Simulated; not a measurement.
# CuWS2: the cost of one run

Method: DFT PBE+D3(BJ), scalar-relativistic, plane waves, PAW.

2 further runs of the same task are left out: 2 set aside as unsound or not needed.

## (1) The starting structure

The structure is trigonal, space group P3m1 (No. 156). Conventional cell: a = 3.169 Å, b = 3.169 Å, c = 20.286 Å, α = 90.00°, β = 90.00°, γ = 120.00°. W (site symmetry 3m) is surrounded by 6 S at 2.43 Å. S (site symmetry 3m) has 3 W at 2.43 Å and 1 Cu at 2.50 Å as nearest neighbours. Around S (site symmetry 3m) lie 3 W at 2.43 Å. Around Cu (site symmetry 3m) lie 1 S at 2.50 Å.

Structure file:

```cif
data_structure
_symmetry_space_group_name_H-M 'P3m1'
_symmetry_Int_Tables_number 156
_cell_length_a 3.1687
_cell_length_b 3.1687
_cell_length_c 20.2857
_cell_angle_alpha 90.000
_cell_angle_beta 90.000
_cell_angle_gamma 120.000
_cell_volume 176.39
loop_
_atom_site_label
_atom_site_type_symbol
_atom_site_symmetry_multiplicity
_atom_site_Wyckoff_symbol
_atom_site_fract_x
_atom_site_fract_y
_atom_site_fract_z
_atom_site_occupancy
W1 W 1 a 0.00000 0.00000 0.27570 1
S1 S 1 b 0.33333 0.66667 0.35423 1
S2 S 1 c 0.66667 0.33333 0.19718 1
Cu1 Cu 1 b 0.33333 0.66667 0.47747 1
```

This is the geometry at the first point of the grid.

## (2) Plan of the scan

Atoms count from 1 in the order of the input.

Cu is moved over the surface cell at a fixed height above a rigid substrate; the origin of the map has the adsorbate above S2; the height is held at 2.50 Å.

First coordinate, position of Cu4 along the first surface vector, from above S2: 6 values from 0.000 to 0.833, periodic. Second coordinate, position of Cu4 along the second surface vector, from above S2: 6 values from 0.000 to 0.833, periodic.

Nothing else is relaxed. Points are written as (first, second).

The two vectors of the plane (Å): (3.169, 0.000, 0.000); (-1.584, 2.744, 0.000).

## (3) The run at (0/6, 0/6) of the map's two axes

The cell repeats along c, and a dipole correction in the vacuum removes the field between the copies.

input.yaml reads:

```yaml
crystal:
  lattice:
    - [3.1686763787, 0.0, 0.0]
    - [-1.5843381894, 2.7441542403, 0.0]
    - [0.0, 0.0, 20.2857336998]
  atoms:
    - { symbol: W, position: [0.0, 0.0, 0.27570444] }
    - { symbol: S, position: [0.3333333333, 0.6666666667, 0.3542259701] }
    - { symbol: S, position: [0.6666666667, 0.3333333333, 0.1971829099] }
    - { symbol: Cu, position: [0.3333333333, 0.6666666667, 0.4774652888], spin: 1.0 }
basis:
  ecutwfc: 420
kpoints:
  mp_grid: { grid: [9, 9, 1] }
hamiltonian:
  xc: pbe
  pseudopotentials: { kind: paw, paw: { folder: soft_1 } }
  dispersion: d3bj
scf:
  occupations: { method: gaussian, width: 0.1 }
output:
  forces: true
  eigenvalues: true
  populations: true
magnetization:
  spin_polarized: true
efield:
  axis: 3
  dipole_correction: true
  ramp_width: 0.04
```

Started as:

```
$ dft run input.yaml --threads 1 --pin off --max-ram 3072MiB --backend cpu --events-out ev --progress --plain --runs-dir out
```

Q: Estimate wall time and peak memory on 1 thread of Arm Neoverse V2, shared host.

About 19 s, with a peak of 0.44 GiB.
